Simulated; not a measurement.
# The series with 48 electrons, Gd¹⁶⁺ to At³⁷⁺

The task here is to estimate one member of a computed series from the others.

Program: a radial shooting solver on a logarithmic mesh, Libxc functionals. Level of theory: scalar-relativistic Kohn-Sham, SCAN, spin-unpolarised, spherical densities, finite nucleus. These are calculated values, not measurements, unless marked.

### The system

```
electrons     : 48
ions          : Gd¹⁶⁺, Tb¹⁷⁺, Dy¹⁸⁺, Ho¹⁹⁺, Er²⁰⁺, Tm²¹⁺, Yb²²⁺, Lu²³⁺, Hf²⁴⁺, Ta²⁵⁺, W²⁶⁺, Re²⁷⁺, Os²⁸⁺, Ir²⁹⁺, Pt³⁰⁺, Au³¹⁺, Hg³²⁺, Tl³³⁺, Pb³⁴⁺, Bi³⁵⁺, Po³⁶⁺, At³⁷⁺
configuration : [Kr] 4d10 4f2
```

The outer shells:

[Kr] 4d10 4f2
```
[Kr] core
4d [↑↓][↑↓][↑↓][↑↓][↑↓]
4f [↑ ][↑ ][  ][  ][  ][  ][  ]
```

Set-up of the first run:

The run's settings:

```text
Z 64
configuration [Kr] 4d10 4f2
relativity scalar-relativistic
functional scan,scan
spin unpolarised
nucleus finite rms 5.1569 fm
c 137.035999084
```

Steps of the session up to this table: Gd¹⁶⁺.

One of the session's tables, all rows but one given; the rest of the session is left out.

Sizes of the orbitals, from the radial functions (bohr):

| level | <r> | outermost maximum (interpolated) | 90 % within | nodes |
| --- | --- | --- | --- | --- |
| 2p | ? | ? | ? | ? |
| 3s | 0.2437 | 0.224 | 0.357 | 2 |
| 3p | 0.2425 | 0.220 | 0.363 | 1 |
| 3d | 0.2210 | 0.180 | 0.344 | 0 |
| 4s | 0.5411 | 0.511 | 0.772 | 3 |
| 4p | 0.5667 | 0.531 | 0.817 | 2 |
| 4d | 0.5970 | 0.545 | 0.882 | 1 |
| 4f | 0.6290 | 0.511 | 0.974 | 0 |

**Question.** Estimate the row for 2p.

The run gave: <r>: 0.08237; outermost maximum (interpolated): 0.0640; 90 % within: 0.134; nodes: 0. In the column «<r>» it is the lowest.

Run times: 22 timed runs behind this took 0.07 s of wall time each, on one thread (processor not recorded).
